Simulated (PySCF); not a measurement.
# Solver options tried on GaCl⁺

The same problem is solved with other solver options, one edit a run.

The runs use PySCF 2.14.0; each script names its method and basis.

1 further run of the same task is left out (it didn't finish).

## Step 1: Where the work starts

GaCl⁺: 2 atoms, charge 1, spin multiplicity 2.

Bond lengths: Ga1–Cl2 2.616 Å.

## Step 2: The base run

File input.py:

```python
from pyscf import gto, scf, mp

mol = gto.M(
    atom='Ga 0 0 0; Cl 0 0 2.616',
    basis='6-31g*',
    charge=1,
    spin=1,
    verbose=3,
)
mf = scf.UHF(mol)
mf.kernel()
mp.MP2(mf).kernel()
mf.dip_moment()
print('orbital energies (hartree):', [e[max(0, n-3):n+3].round(4) for e, n in zip(mf.mo_energy, mol.nelec)])
```

Launch:

```
OMP_NUM_THREADS=1 python input.py
```

The log of this run is left out.

In short: E(SCF) = -2382.178067 Eh, E(MP2) − E(SCF) = -0.35185 Eh, ⟨S²⟩ = 0.817.

The bond length is a typed value, not an optimised one. The dipole of an ion depends on the origin.

## Step 3: Cycle limit 200

Run 1 changes cycle limit: 50 → 200.

Edit input.py of step 2 so:

```diff
@@ -10,2 +10,3 @@
 mf = scf.UHF(mol)
+mf.max_cycle = 200
 mf.kernel()
```

Launch:

```
OMP_NUM_THREADS=1 python input.py
```

Log:

```text
converged SCF energy = -2382.17806687303  <S^2> = 0.81726152  2S+1 = 2.066167
E(UMP2) = -2382.52991650508  E_corr = -0.351849632047345
E(SCS-UMP2) = -2382.50721479039  E_corr = -0.329147917358275

WARN: System has nonzero charge 1; the dipole moment is origin-dependent.
Location of origin: [0. 0. 0.]

Dipole moment(X, Y, Z, Debye): -0.00000,  0.00000,  0.57351
orbital energies (hartree): [array([-0.6924, -0.6924, -0.6682, -0.1957, -0.1957, -0.1479]), array([-0.6955, -0.6711, -0.6711, -0.2869, -0.1865, -0.1865])]
```

It took 0.98 s on 1 thread of AMD EPYC 9R14, shared host.

Result: E(SCF) = -2382.178067 Eh (no change), E(MP2) − E(SCF) = -0.35185 Eh, ⟨S²⟩ = 0.817.

## Step 4: Damping 0.5

Run 2 changes damping: none → 0.5.

Edit input.py of step 2 so:

```diff
@@ -10,2 +10,4 @@
 mf = scf.UHF(mol)
+mf.damp = 0.5
+mf.diis_start_cycle = 8
 mf.kernel()
```

Launch:

```
OMP_NUM_THREADS=1 python input.py
```

Log:

```text
converged SCF energy = -2382.17806687303  <S^2> = 0.81726159  2S+1 = 2.0661671
E(UMP2) = -2382.52991653369  E_corr = -0.351849660661953
E(SCS-UMP2) = -2382.50721480931  E_corr = -0.329147936276977

WARN: System has nonzero charge 1; the dipole moment is origin-dependent.
Location of origin: [0. 0. 0.]

Dipole moment(X, Y, Z, Debye): -0.00000,  0.00000,  0.57350
orbital energies (hartree): [array([-0.6924, -0.6924, -0.6682, -0.1957, -0.1957, -0.1479]), array([-0.6955, -0.6711, -0.6711, -0.2869, -0.1865, -0.1865])]
```

It took 1.1 s on 1 thread of AMD EPYC 9R14, shared host.

Result: E(SCF) = -2382.178067 Eh (no change), E(MP2) − E(SCF) = -0.35185 Eh, ⟨S²⟩ = 0.817.

The script also starts DIIS later, which adds to the count of cycles.

## Step 5: Smearing width 0.005 hartree

Run 3 changes smearing width: none → 0.005 hartree; step after the SCF: mp2 → none.

Edit input.py of step 2 so:

```diff
@@ -1,2 +1,2 @@
-from pyscf import gto, scf, mp
+from pyscf import gto, scf
 
@@ -10,4 +10,4 @@
 mf = scf.UHF(mol)
+mf = scf.addons.smearing_(mf, sigma=0.005, method='fermi')
 mf.kernel()
-mp.MP2(mf).kernel()
 mf.dip_moment()
```

Launch:

```
OMP_NUM_THREADS=1 python input.py
```

Log:

```text
converged SCF energy = -2382.07468795396  <S^2> = -2.8421709e-14  2S+1 = 1

WARN: System has nonzero charge 1; the dipole moment is origin-dependent.
Location of origin: [0. 0. 0.]

Dipole moment(X, Y, Z, Debye):  0.00000, -0.00000, -0.45752
orbital energies (hartree): [array([-0.6706, -0.6706, -0.4903, -0.1992, -0.1992, -0.139 ]), array([-0.7289, -0.6706, -0.6706, -0.4903, -0.1992, -0.1992])]
```

Wall time 0.84 s (1 thread of AMD EPYC 9R14, shared host).

This run: E(SCF) = -2382.074688 Eh, ⟨S²⟩ = 0.000.

Smearing with one chemical potential does not keep the typed spin. The energy is that at the smeared occupations, without the entropy term. Smearing with one chemical potential need not keep the typed spin, and ⟨S²⟩ has no meaning at fractional occupations. Both spins end with the same levels: the smearing has lost the typed open shell.

## Step 6: Side by side

| run | E(SCF) (hartree) | from base (eV) | gap, α spin (eV) | after the SCF |
| --- | --- | --- | --- | --- |
| base | -2382.178067 | 0 | 12.86 | MP2 correlation -9.574 eV |
| cycle limit 200 | -2382.178067 | 0.0000 | 12.86 | MP2 correlation -9.574 eV |
| damping 0.5 | -2382.178067 | 0.0000 | 12.86 | MP2 correlation -9.574 eV |
| smearing width 0.005 hartree | -2382.074688 | not comparable | n/a | n/a |

Wall time on 1 thread of AMD EPYC 9R14, shared host, start-up included: base 1 s; cycle limit 200 0.98 s; damping 0.5 1.1 s; smearing width 0.005 hartree 0.84 s.

What this shows: With cycle limit 200 or damping 0.5 the SCF ends at the base energy.
